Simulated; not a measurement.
CH₆FNSi₂, SMILES CN1[SiH2][SiH]1F, a single point from an input written key by key

With the program's Python interface.

Input file `ch6fnsi2.yaml`:
```yaml
crystal:
  periodic: [false, false, false]
  atoms:
    - { symbol: C, position_ang: [-1.0104, 0.5367, -0.6225] }
    - { symbol: "N", position_ang: [-0.1943, -0.3426, 0.0699] }
    - { symbol: Si, position_ang: [1.2198, -0.9723, -0.4674] }
    - { symbol: Si, position_ang: [0.6509, -0.0622, 1.5198] }
    - { symbol: F, position_ang: [0.7364, 1.4996, 1.676] }
    - { symbol: H, position_ang: [-0.5608, 1.5416, -0.8911] }
    - { symbol: H, position_ang: [-1.9173, 0.8239, -0.0289] }
    - { symbol: H, position_ang: [-1.3874, 0.1516, -1.5729] }
    - { symbol: H, position_ang: [1.7658, -0.0914, -1.5083] }
    - { symbol: H, position_ang: [1.0353, -2.4113, -0.732] }
    - { symbol: H, position_ang: [-0.2726, -0.7307, 2.5781] }
basis:
  gaussian: { orbitals: cc-pVDZ }
correlation:
  method: mp2
output:
  forces: true
```

Interactive session:
```pycon
>>> import dft as az
>>> import numpy as np
>>> session = az.Session.from_deck('ch6fnsi2.yaml')
>>> summary = session.plan(threads=1).execute().report

>>> print('reference energy %16.6f eV' % summary['reference_energy_ev'])
reference energy    -21037.195637 eV
>>> print('total energy     %16.6f eV' % summary['free_energy_ev'])
total energy        -21055.875234 eV
>>> print('occupied orbitals outside the frozen core (up, down):', summary['n_occupied'], ' frozen:', summary['n_frozen'], ' virtual:', summary['n_virtual'])
occupied orbitals outside the frozen core (up, down): [15, 15]  frozen: 13  virtual: [80, 80]
>>> symbols = ['C', 'N', 'Si', 'Si', 'F', 'H', 'H', 'H', 'H', 'H', 'H']
>>> parts = summary['correlation']
>>> for name in ('random_phase', 'coupled_cluster', 'perturbative'):
...     if name in parts:
...         print(f'{name:16s} {parts[name]["energy"]["hartree"]:12.7f} Ha')
...
>>> if 'second_order' in parts:
...     pair = parts['second_order']
...     print(f'MP2 same spin {pair["same_spin"]["hartree"]:.7f} Ha, opposite spin {pair["opposite_spin"]["hartree"]:.7f} Ha')
...
MP2 same spin -0.1654097 Ha, opposite spin -0.5210528 Ha
>>> forces = np.array(summary['forces_ev_ang'])
>>> print('largest force', round(float(np.linalg.norm(forces, axis=1).max()), 4), 'eV/A, rms', round(float(np.sqrt((forces ** 2).mean())), 4))
largest force 3.9563 eV/A, rms 1.4051
>>> charges = summary['charge_distribution']
>>> print('dipole moment', round(4.803205 * float(np.linalg.norm(charges['dipole_moment_e_ang'])), 3), 'D')
dipole moment 0.915 D
>>> print('Mulliken:', [(s, round(q, 3)) for s, q in zip(symbols, charges['mulliken_charges_e'])])
Mulliken: [('C', 0.054), ('N', -0.481), ('Si', 0.323), ('Si', 0.598), ('F', -0.331), ('H', 0.029), ('H', 0.034), ('H', 0.03), ('H', -0.082), ('H', -0.084), ('H', -0.089)]
```

Caveats:
- Total energies depend on the basis set; only differences at equal settings carry meaning.
- The geometry is a force-field or estimated start, not a minimum of this method, and the basis set is short of its limit.
- Timing: 8.5 s on 1 thread of Arm Neoverse V1 (shared host), peak memory 0.3 GiB.

(Lines on the test bed's own set-up are left out of the output.)
